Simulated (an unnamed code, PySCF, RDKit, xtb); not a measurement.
**C4H7Li: from the formula to a structure**

Only the formula C4H7Li is given. Aim: find the structure of lowest free energy at 298.15 K, then its properties.

The funnel: GFN2-xTB relaxations, single points with a density functional, relaxations at B3LYP-D3(BJ)/def2-SVP, harmonic vibrations, and a last energy at a higher level. All values are calculated.

4 further runs of the same task are left out: 4 set aside as unsound or not needed.

**1. Possible bonding patterns**

All bonding patterns within simple valence rules are listed by program: one Lewis structure each, at most two rings and one unusual centre or charged pair. O–O, O–halogen and N–halogen bonds and N–N–N chains are not drawn. That gives 55 candidates.

c018 [Li][C@H](C)C[CH] (triplet); c024 [Li]/[CH]=C/CC; c032 [Li][CH2]C1CC1; c046 C=C[CH+][Li-][CH3]; c075 [Li][C@H](C)C=C; c081 [Li][CH2]CC=C; c092 [Li][C]C(C)C; c102 [Li][C]CCC; c116 C[C+]1[Li-][C@@H]1C; c122 [Li][CH]=C(C)C; c176 C=[C+][Li-][CH2]C; c197 [CH2+][Li-]/[CH]=C\C; c209 [Li][CH2]C(=C)C; c215 [Li][CH2]/C=C\C; c245 [Li][C]CCC (triplet); c246 [Li][CH2]C([CH])C; c250 [Li][CH2]CC[CH]; c254 [Li][CH2]CC[CH] (triplet); c284 [Li][C@H](C)C[CH]; c289 C=C[CH2][Li-][CH2+]; c298 [Li-]1[CH+]CC[CH2]1; c356 [CH2+][Li-][CH]1CC1; c367 C[C+]1[Li-][CH2]C1; c403 [CH3][Li-]/[C+]=C/C; c405 [Li][CH2]C[C]C (triplet); c407 [CH3][Li-]/[C+]=C\C; c408 [Li]/[CH]=C\CC; c419 [Li][C@H](C)[C]C; c424 [Li][CH2]C[C]C; c442 [Li][C@H](C)[C]C (triplet); c458 [Li][CH2]C([CH])C (triplet); c480 [Li]/[C](C)=C/C; c517 [Li][C]([CH])(C)C; c519 [Li][C]([CH])(C)C (triplet); c526 C[C]1(C)[Li-][CH+]1; c528 [Li][CH2][C]CC (triplet); c532 [CH2+][Li-]/[CH]=C/C; c578 [Li][C@H]1C[C@@H]1C; c591 CC[C+]1[Li-][CH2]1; c595 [Li][CH2]/C=C/C; and 15 more.

Candidates are built by distance geometry, with a force field where one applies, in up to four conformers (letters a to d). 1 start with atoms placed at random is added, to find patterns that the rules miss.

**2. First filter: tight binding**

All 86 starts are relaxed the same way. One of them, c215a (enumerated, embedded by distance geometry and UFF), in full:

Input file start.xyz:

```xyz
12
c215a
C     -1.706361    -0.756081     2.079619
C     -0.879433    -0.756214     0.822763
C     -0.811521     0.247762    -0.018451
C     -1.641437     1.519798     0.182029
Li    -1.162069     0.908892     3.213767
H     -1.535442    -1.689864     2.699674
H     -2.778215    -0.683070     1.834240
H     -0.247301    -1.646339     0.645100
H     -0.203025     0.170222    -0.896522
H     -2.705775     1.309060     0.219720
H     -1.358949     2.029438     1.129576
H     -1.414909     2.229035    -0.660455
```

Started as:

```sh
$ xtb start.xyz --gfn 2 --opt
```

Output, cut to the lines that bear on the results:

```text
* xtb version 6.7.1
[...]
          :  # basis functions                  27          :
[...]
          :  # electrons                        24          :
[...]
          :  Hamiltonian                  GFN2-xTB          :
[...]
          :  net charge                          0          :
          :  unpaired electrons                  0          :
[...]
   *** convergence criteria satisfied after 14 iterations ***
[...]
   *** GEOMETRY OPTIMIZATION CONVERGED AFTER 14 ITERATIONS ***
[...]
   *** convergence criteria satisfied after 3 iterations ***
[...]
         ::                     SUMMARY                     ::
         :::::::::::::::::::::::::::::::::::::::::::::::::::::
         :: total energy             -12.335755450615 Eh    ::
         :: gradient norm              0.000564751235 Eh/a0 ::
         :: HOMO-LUMO gap              2.447957357287 eV    ::
         ::.................................................::
         :: SCC energy               -12.546092026587 Eh    ::
         :: -> isotropic ES            0.029592842045 Eh    ::
         :: -> anisotropic ES          0.005912989670 Eh    ::
         :: -> anisotropic XC          0.006096618449 Eh    ::
         :: -> dispersion             -0.005961759742 Eh    ::
         :: repulsion energy           0.210336575972 Eh    ::
         :: add. restraining           0.000000000000 Eh    ::
         :: total charge              -0.000000000000 e     ::
         :::::::::::::::::::::::::::::::::::::::::::::::::::::
[...]
        12        2.0000           -0.2965975              -8.0708 (HOMO)
        13                         -0.2066367              -5.6229 (LUMO)
[...]
          | TOTAL ENERGY              -12.335755450615 Eh   |
          | GRADIENT NORM               0.000564751235 Eh/α |
          | HOMO-LUMO GAP               2.447957357287 eV   |
           -------------------------------------------------
[...]
```

Hardware: 2 threads of Arm Neoverse V2, shared host.

**3. What the search left**

84 of the 86 relaxations converged; 32 ended on a minimum already found. 52 distinct structures remain, the lowest 22 here:

```csv
label,start,SMILES after,spin,energy (kcal/mol),note
c197a,drawn,[H]1[CH2][CH][CH]2[CH2][Li]12 ‡,singlet,0.0,bonds changed
c246b,drawn,[CH2][C]1([CH3])[Li][CH2]1 ‡,singlet,0.1,bonds changed
c215b,drawn,[H]1[CH2][CH][CH]2[CH2][Li]12 ‡,singlet,0.2,bonds changed
c284a,drawn,[Li][CH]1[CH2][CH]1[CH3] ‡,singlet,1.9,bonds changed
c595a,drawn,[CH3][CH][CH]1[Li][CH2]1 ‡,singlet,2.4,bonds changed
c419a,drawn,[CH3][C]1[Li][H][CH2][CH]1 ‡,singlet,2.6,bonds changed
c627a,drawn,[Li][CH]1CCC1,singlet,2.7,
c122a,drawn,[CH3][C]1[CH][Li][H][CH2]1 ‡,singlet,3.5,
c999a,drawn,[Li][C]1(C)CC1,singlet,4.0,
c032a,drawn,[H]1[CH]2[CH]3[H][Li]14[CH2][CH]234 ‡,singlet,4.1,bonds changed
c578a,drawn,[Li][C@H]1C[C@@H]1C,singlet,5.3,
c607a,drawn,[Li]/[C](C)=C\C,singlet,5.3,
c075a,drawn,[CH2][CH]1[Li][CH]1[CH3] ‡,singlet,5.3,bonds changed
c408a,drawn,[CH3][CH]1[H][Li][CH][CH]1 ‡,singlet,5.6,bonds changed
c601b,drawn,[H]1[Li]2[H][CH]1[CH2][CH][CH]2 ‡,singlet,5.9,bonds changed
c993a,drawn,[Li][C](=C)CC,singlet,6.1,bonds changed
c480a,drawn,[CH3][C]1[Li][CH]1[CH3] ‡,singlet,6.2,bonds changed
c759a,drawn,[Li][C](=C)CC,singlet,6.3,
c046a,drawn,[CH2][CH]1[Li][CH]1[CH3] ‡,singlet,6.3,bonds changed
c630,random and drawn,[Li]1[CH2][CH]12[CH2][CH2]2 ‡,singlet,6.4,
c407a,drawn,[CH3][C]1[Li][CH]1[CH3] ‡,singlet,6.7,bonds changed
c209b,drawn,[CH3][C]1[CH2][Li]2[H][CH]21 ‡,singlet,7.8,bonds changed
```

‡ marks the bonded skeleton alone, with all bonds drawn single: no Lewis structure was assigned that passes a check against the bond lengths.

GFN2-xTB has no spin polarisation, so it can't rank spin states and is rough for open shells.

**4. Screening with a density functional**

A choice of the minima (the low ones first, few conformers of a pattern, up to a cap) and the lowest that fell apart get a single point at r2SCAN-D4/def2-SVP on the tight-binding geometry, and one at HF/STO-3G for comparison. The lowest singlets are also tried as triplets at the same geometry (label ending in t). Within 30 kcal/mol but not screened, among others: c480a, c759a, c046a, c630, c407a, c209b, c609a, c993b, c591a, c081a and 3 more. The first, c197a:

Input file input.yaml:

```yaml
crystal:
  periodic: [false, false, false]
  atoms:
    - {symbol: C, position_ang: [0.702269, 1.351516, 0.373478]}
    - {symbol: C, position_ang: [0.473369, -0.072242, 0.287381]}
    - {symbol: C, position_ang: [-0.211358, -0.693193, -0.692009]}
    - {symbol: C, position_ang: [-0.835415, 0.057768, -1.820722]}
    - {symbol: Li, position_ang: [1.613068, 1.033056, -1.331759]}
    - {symbol: H, position_ang: [1.072862, 1.660719, 1.343462]}
    - {symbol: H, position_ang: [-0.175853, 1.940001, 0.104093]}
    - {symbol: H, position_ang: [0.920281, -0.689531, 1.062819]}
    - {symbol: H, position_ang: [-0.331310, -1.768044, -0.687525]}
    - {symbol: H, position_ang: [-1.296100, -0.614512, -2.539708]}
    - {symbol: H, position_ang: [-0.074956, 0.674735, -2.356597]}
    - {symbol: H, position_ang: [-1.596950, 0.756116, -1.467463]}
basis:
  gaussian:
    orbitals: def2-SVP
hamiltonian:
  xc: {name: r2SCAN}
  dispersion: d4
scf:
  lower_state_search: off
```

Started as:

```sh
$ dft run input.yaml --threads 2 --pin off --max-ram 4350MiB --events-out events.jsonl --progress --plain --runs-dir runs
```

Output, cut to the lines that bear on the results:

```text
Warning: RAYON_NUM_THREADS=2 ignored (pool sized by the plan → 2); use --threads N
Functional definition: r2SCAN
  name "r2SCAN"
[...]
1174 factors; their error is unknown
[...]
mean field -4459.70430630 eV, -163.8911103603 hartree, gradient 7.0e-6 eV, S^2 0.000000; 0 other end points of the search recorded, 0 dependent functions left out
reference -4459.70432328 eV, -163.8911109845 hartree; 17, 17 occupied and 83, 83 virtual orbitals, 1174 factors
Total energy: -4459.75841685 eV, -163.8930988864 hartree
Checks for a lower state left out: stability, starts, cluster_reference, orbital_swaps, neighbouring_geometries, increment
```

Run time: 1.9 s. Hardware: 2 threads of Arm Neoverse V2, shared host.

Relative energies in kcal/mol, each column from its lowest structure that stays in one piece:

```csv
label,SMILES,spin,GFN2-xTB,HF/STO-3G,r2SCAN-D4/def2-SVP
c246b,[CH2][C]1([CH3])[Li][CH2]1 ‡,singlet,0.1,0.0,0.0
c197a,[H]1[CH2][CH][CH]2[CH2][Li]12 ‡,singlet,0.0,5.2,1.9
c215b,[H]1[CH2][CH][CH]2[CH2][Li]12 ‡,singlet,0.2,5.7,2.1
c595a,[CH3][CH][CH]1[Li][CH2]1 ‡,singlet,2.4,2.5,3.2
c075a,[CH2][CH]1[Li][CH]1[CH3] ‡,singlet,5.3,2.3,4.9
c122a,[CH3][C]1[CH][Li][H][CH2]1 ‡,singlet,3.5,2.3,11.1
c601b,[H]1[Li]2[H][CH]1[CH2][CH][CH]2 ‡,singlet,5.9,2.8,11.5
c419a,[CH3][C]1[Li][H][CH2][CH]1 ‡,singlet,2.6,2.2,12.7
c408a,[CH3][CH]1[H][Li][CH][CH]1 ‡,singlet,5.6,5.4,14.4
c993a,[Li][C](=C)CC,singlet,6.1,6.2,15.1
c607a,[Li]/[C](C)=C\C,singlet,5.3,6.5,17.0
c284a,[Li][CH]1[CH2][CH]1[CH3] ‡,singlet,1.9,10.8,20.4
c578a,[Li][C@H]1C[C@@H]1C,singlet,5.3,12.7,21.0
c999a,[Li][C]1(C)CC1,singlet,4.0,13.9,22.9
c032a,[H]1[CH]2[CH]3[H][Li]14[CH2][CH]234 ‡,singlet,4.1,17.7,24.7
c627a,[Li][CH]1CCC1,singlet,2.7,6.2,28.5
c246bt,[CH2][C]1([CH3])[Li][CH2]1 ‡,triplet,–,–,55.2
c197at,[H]1[CH2][CH][CH]2[CH2][Li]12 ‡,triplet,–,–,56.0
```

‡ marks the bonded skeleton alone, with all bonds drawn single: no Lewis structure was assigned that passes a check against the bond lengths.

Measured from c246b, GFN2-xTB misplaces c627a by 26 kcal/mol against r2SCAN-D4/def2-SVP, so minima dropped on its energies alone could hide the lowest isomer.

**5. Third filter: density-functional geometries**

6 candidates are relaxed at B3LYP-D3(BJ)/def2-SVP (chosen among the lowest in one piece). The first, c246b:

Input file input.yaml:

```yaml
crystal:
  periodic: [false, false, false]
  atoms:
    - {symbol: C, position_ang: [-0.563061, -0.191752, 0.405583]}
    - {symbol: C, position_ang: [0.777274, -0.291502, 0.434855]}
    - {symbol: C, position_ang: [1.556121, -0.392590, 1.662471]}
    - {symbol: C, position_ang: [1.555634, -0.259494, -0.853312]}
    - {symbol: Li, position_ang: [0.935865, 1.436844, 1.850374]}
    - {symbol: H, position_ang: [-1.147446, -0.298326, 1.312697]}
    - {symbol: H, position_ang: [-1.114931, -0.147054, -0.518800]}
    - {symbol: H, position_ang: [1.039662, -0.998295, 2.411740]}
    - {symbol: H, position_ang: [2.544155, -0.808149, 1.487141]}
    - {symbol: H, position_ang: [1.955310, -1.253088, -1.060742]}
    - {symbol: H, position_ang: [2.400490, 0.428831, -0.776027]}
    - {symbol: H, position_ang: [0.928292, 0.038542, -1.692076]}
basis:
  gaussian: {orbitals: def2-SVP}
scf: {lower_state_search: "off"}
hamiltonian: {xc: {name: B3LYP}, dispersion: d3bj}
relax: {f_tol: 0.003}
```

Started as:

```sh
$ dft run input.yaml --threads 2 --pin off --max-ram 4350MiB --events-out events.jsonl --progress --plain --runs-dir runs
```

Output:

```text
Warning: RAYON_NUM_THREADS=2 ignored (pool sized by the plan → 2); use --threads N
The last accepted step is kept in runs//last_step.txt (removed where the run ends without a failure and the disk answers)
Functional definition: B3LYP
  name "B3LYP"
  parameter a0 = 0.2
  parameter ax = 0.72
  parameter ac = 0.81
  exchange = (1 - a0 - ax)*slater_x + ax*b88_x + a0*exact_x
  correlation = (1 - ac)*vwn_rpa_c + ac*lyp_c
these checks for a lower state are left out or cut short: stability, starts, cluster_reference, orbital_swaps, neighbouring_geometries, increment
1194 factors; integrals over basis functions are off by at most 4.4e-4 eV
mean field evaluation 1: about -4450.4720 eV, gradient 6.7e1 eV
mean field evaluation 2: about -4420.5432 eV, gradient 1.0e2 eV
mean field evaluation 4: about -4462.6623 eV, gradient 1.1e1 eV
mean field evaluation 8: about -4463.0122 eV, gradient 2.7e-1 eV
mean field evaluation 16: about -4463.0124 eV, gradient 1.9e-5 eV
mean field -4463.01240764 eV, -164.0126808423 hartree, gradient 5.0e-6 eV, S^2 0.000000; 0 other end points of the search recorded, 0 dependent functions left out
the calculation of the forces begins
reference -4463.01266518 eV, -164.0126903066 hartree; 17, 17 occupied and 83, 83 virtual orbitals, 1194 factors
relax step   1: F+E_penalty+E_count = -4463.42976251 eV  Δ(F+E_penalty+E_count) = +0.000e0 eV  max|allowed force component| = 1.319e0 eV/Å  Δτ_max = 0.0000 Å  (16 SCF iters, accepted)
these checks for a lower state are left out or cut short: stability, starts, cluster_reference, orbital_swaps, neighbouring_geometries, increment
1194 factors; integrals over basis functions are off by at most 4.4e-4 eV
mean field -4463.18969096 eV, -164.0191958841 hartree, gradient 2.4e-6 eV, S^2 0.000000; 0 other end points of the search recorded, 0 dependent functions left out
the calculation of the forces begins
reference -4463.18994992 eV, -164.0192054007 hartree; 17, 17 occupied and 83, 83 virtual orbitals, 1194 factors
relax step   2: F+E_penalty+E_count = -4463.59961708 eV  Δ(F+E_penalty+E_count) = -1.699e-1 eV  max|allowed force component| = 8.545e-1 eV/Å  Δτ_max = 0.1770 Å  (21 SCF iters, accepted)
these checks for a lower state are left out or cut short: stability, starts, cluster_reference, orbital_swaps, neighbouring_geometries, increment
1194 factors; integrals over basis functions are off by at most 4.3e-4 eV
mean field evaluation 32: about -4463.3159 eV, gradient 1.3e-6 eV
mean field -4463.31588299 eV, -164.0238333557 hartree, gradient 1.3e-6 eV, S^2 0.000000; 0 other end points of the search recorded, 0 dependent functions left out
the calculation of the forces begins
reference -4463.31614129 eV, -164.0238428480 hartree; 17, 17 occupied and 83, 83 virtual orbitals, 1194 factors
relax step   3: F+E_penalty+E_count = -4463.72623807 eV  Δ(F+E_penalty+E_count) = -1.266e-1 eV  max|allowed force component| = 6.517e-1 eV/Å  Δτ_max = 0.1919 Å  (20 SCF iters, accepted)
[... from here on, the SCF cycles and remarks between the steps are left out ...]
relax step   4: F+E_penalty+E_count = -4463.77687915 eV  Δ(F+E_penalty+E_count) = -5.064e-2 eV  max|allowed force component| = 3.796e-1 eV/Å  Δτ_max = 0.1950 Å  (20 SCF iters, accepted)
relax step   5: F+E_penalty+E_count = -4463.65365046 eV  Δ(F+E_penalty+E_count) = +1.232e-1 eV  max|allowed force component| = 1.441e0 eV/Å  Δτ_max = 0.2000 Å  (20 SCF iters, rejected (line search))
relax step   6: F+E_penalty+E_count = -4463.81177560 eV  Δ(F+E_penalty+E_count) = -3.490e-2 eV  max|allowed force component| = 1.168e-1 eV/Å  Δτ_max = 0.0874 Å  (20 SCF iters, accepted)
relax step   7: F+E_penalty+E_count = -4463.80640180 eV  Δ(F+E_penalty+E_count) = +5.374e-3 eV  max|allowed force component| = 1.841e-1 eV/Å  Δτ_max = 0.1000 Å  (19 SCF iters, rejected (line search))
relax step   8: F+E_penalty+E_count = -4463.81609321 eV  Δ(F+E_penalty+E_count) = -4.318e-3 eV  max|allowed force component| = 3.242e-2 eV/Å  Δτ_max = 0.0498 Å  (20 SCF iters, accepted)
relax step   9: F+E_penalty+E_count = -4463.81812622 eV  Δ(F+E_penalty+E_count) = -2.033e-3 eV  max|allowed force component| = 2.350e-2 eV/Å  Δτ_max = 0.0500 Å  (19 SCF iters, accepted)
relax step  10: F+E_penalty+E_count = -4463.81992305 eV  Δ(F+E_penalty+E_count) = -1.797e-3 eV  max|allowed force component| = 9.760e-2 eV/Å  Δτ_max = 0.0738 Å  (19 SCF iters, accepted)
relax step  11: F+E_penalty+E_count = -4463.82050758 eV  Δ(F+E_penalty+E_count) = -5.845e-4 eV  max|allowed force component| = 1.147e-1 eV/Å  Δτ_max = 0.0562 Å  (20 SCF iters, accepted)
relax step  12: F+E_penalty+E_count = -4463.82121940 eV  Δ(F+E_penalty+E_count) = -7.118e-4 eV  max|allowed force component| = 3.348e-2 eV/Å  Δτ_max = 0.0122 Å  (13 SCF iters, accepted)
relax step  13: F+E_penalty+E_count = -4463.82135537 eV  Δ(F+E_penalty+E_count) = -1.360e-4 eV  max|allowed force component| = 1.392e-2 eV/Å  Δτ_max = 0.0078 Å  (13 SCF iters, accepted)
relax step  14: F+E_penalty+E_count = -4463.82138873 eV  Δ(F+E_penalty+E_count) = -3.336e-5 eV  max|allowed force component| = 8.700e-3 eV/Å  Δτ_max = 0.0090 Å  (14 SCF iters, accepted)
relax step  15: F+E_penalty+E_count = -4463.82140987 eV  Δ(F+E_penalty+E_count) = -2.114e-5 eV  max|allowed force component| = 7.007e-3 eV/Å  Δτ_max = 0.0097 Å  (13 SCF iters, accepted)
these checks for a lower state are left out or cut short: stability, starts, cluster_reference, orbital_swaps, neighbouring_geometries, increment
1194 factors; integrals over basis functions are off by at most 4.2e-4 eV
mean field -4463.41176605 eV, -164.0273569932 hartree, gradient 2.7e-6 eV, S^2 0.000000; 0 other end points of the search recorded, 0 dependent functions left out
the calculation of the forces begins
reference -4463.41202647 eV, -164.0273665634 hartree; 17, 17 occupied and 83, 83 virtual orbitals, 1194 factors
relax step  16: F+E_penalty+E_count = -4463.82141502 eV  Δ(F+E_penalty+E_count) = -5.142e-6 eV  max|allowed force component| = 1.879e-3 eV/Å  Δτ_max = 0.0029 Å  (12 SCF iters, accepted)
Total energy: -4463.82167543 eV, -164.0424208851 hartree
Atom 0 at    -0.535051    -0.095734     0.460253 Å, force     0.000729    -0.000748    -0.001026 eV/Å
Atom 1 at     0.850327    -0.347133     0.454000 Å, force    -0.000170     0.001879     0.000664 eV/Å
Atom 2 at     1.619257    -0.454474     1.628595 Å, force     0.000657    -0.000530    -0.000274 eV/Å
Atom 3 at     1.580142    -0.289452    -0.873885 Å, force    -0.000569    -0.000217    -0.001189 eV/Å
Atom 4 at     0.440442     1.228676     1.693518 Å, force     0.000086    -0.000611    -0.000362 eV/Å
Atom 5 at    -1.128855    -0.426370     1.326754 Å, force     0.000089    -0.000280     0.000718 eV/Å
Atom 6 at    -1.085907    -0.019040    -0.479773 Å, force     0.000355     0.000357     0.000081 eV/Å
Atom 7 at     1.129631    -0.802561     2.551553 Å, force    -0.000563     0.000135     0.000158 eV/Å
Atom 8 at     2.692598    -0.647915     1.569387 Å, force    -0.000378     0.000188    -0.000116 eV/Å
Atom 9 at     1.641339    -1.305636    -1.298382 Å, force    -0.000156     0.000294     0.000450 eV/Å
Atom 10 at     2.610354     0.082295    -0.761786 Å, force    -0.000242    -0.000162     0.000474 eV/Å
Atom 11 at     1.053089     0.341310    -1.606330 Å, force     0.000160    -0.000305     0.000423 eV/Å
Dipole moment:    -0.042502     0.626438     0.270739 e Å
Checks for a lower state left out: stability, starts, cluster_reference, orbital_swaps, neighbouring_geometries, increment
```

It took 30 s on 2 threads of Arm Neoverse V2, shared host.

Energy change by step (eV): 0.0000, -0.1699, -0.2965, -0.3471, -0.2239, -0.3820, -0.3766, -0.3863, -0.3884, -0.3902, -0.3907, -0.3915, -0.3916, -0.3916, -0.3916, -0.3917.

After the run. Bond lengths: C1–C2 1.408 Å, C2–C3 1.408 Å, C2–C4 1.516 Å, C1–Li5 2.056 Å, C2–Li5 2.046 Å, C3–Li5 2.056 Å, C1–H6 1.101 Å, C1–H7 1.092 Å, C3–H8 1.101 Å, C3–H9 1.092 Å, C4–H10 1.103 Å, C4–H11 1.101 Å, C4–H12 1.101 Å. Some angles: C1–C2–C3 123.2°, C1–C2–C4 118.1°, C1–C2–Li5 70.3°, C3–C2–C4 118.1°, C3–C2–Li5 70.3°, C4–C2–Li5 126.7°, C2–C1–Li5 69.6°, C2–C3–Li5 69.6°, C1–Li5–C2 40.1°, C1–Li5–C3 74.1°.

(Continued in part 2 of 3.)
